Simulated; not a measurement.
# Rh: the cost of one run

Method: DFT PBE, scalar-relativistic, plane waves, PAW.

## 1. The starting structure

Symmetry: R-3m, No. 166, trigonal system. Conventional cell: a = 2.873 Å, b = 2.873 Å, c = 5.565 Å, α = 90.00°, β = 90.00°, γ = 120.00°. Rh (site symmetry -3m) has 6 Rh at 2.49 Å as nearest neighbours.

As a file:

```cif
data_structure
_symmetry_space_group_name_H-M 'P 1'
_symmetry_Int_Tables_number 1
_cell_length_a 2.4885
_cell_length_b 2.4885
_cell_length_c 2.4885
_cell_angle_alpha 70.517
_cell_angle_beta 70.517
_cell_angle_gamma 70.517
_cell_volume 13.26
loop_
_atom_site_label
_atom_site_type_symbol
_atom_site_fract_x
_atom_site_fract_y
_atom_site_fract_z
_atom_site_occupancy
Rh1 Rh 0.00000 0.00000 0.00000 1
```

This is candidate A: alpha-mercury type (R-3m, No. 166).

(A quick probe on a coarse mesh, which set the mesh and smearing, is not shown.)

## 3. Coarse relaxation (candidate A)

Contents of input.yaml:

```yaml
crystal:
  lattice:
    - [1.4365265516, 0.8293789913, 1.8550285964]
    - [-1.4365265516, 0.8293789913, 1.8550285964]
    - [0.0, -1.6587579825, 1.8550285964]
  atoms:
    - { symbol: Rh, position: [0.0, 0.0, 0.0] }
basis:
  ecutwfc: 420
kpoints:
  mp_grid: { grid: [9, 9, 9] }
hamiltonian:
  xc: pbe
scf:
  occupations: { method: gaussian, width: 0.1 }
  lower_state_search: "off"
output:
  forces: true
  stress: true
  eigenvalues: true
relax:
  adjacent_minimum: "off"
  f_tol: 0.04
  max_steps: 70
  cell: { stress_tol: 0.4 }
```

**Question.** How long does this run take on 1 thread of an x86-64 CPU, shared host, and how much memory does it need?

About 6.8 s, with a peak of 0.46 GiB.
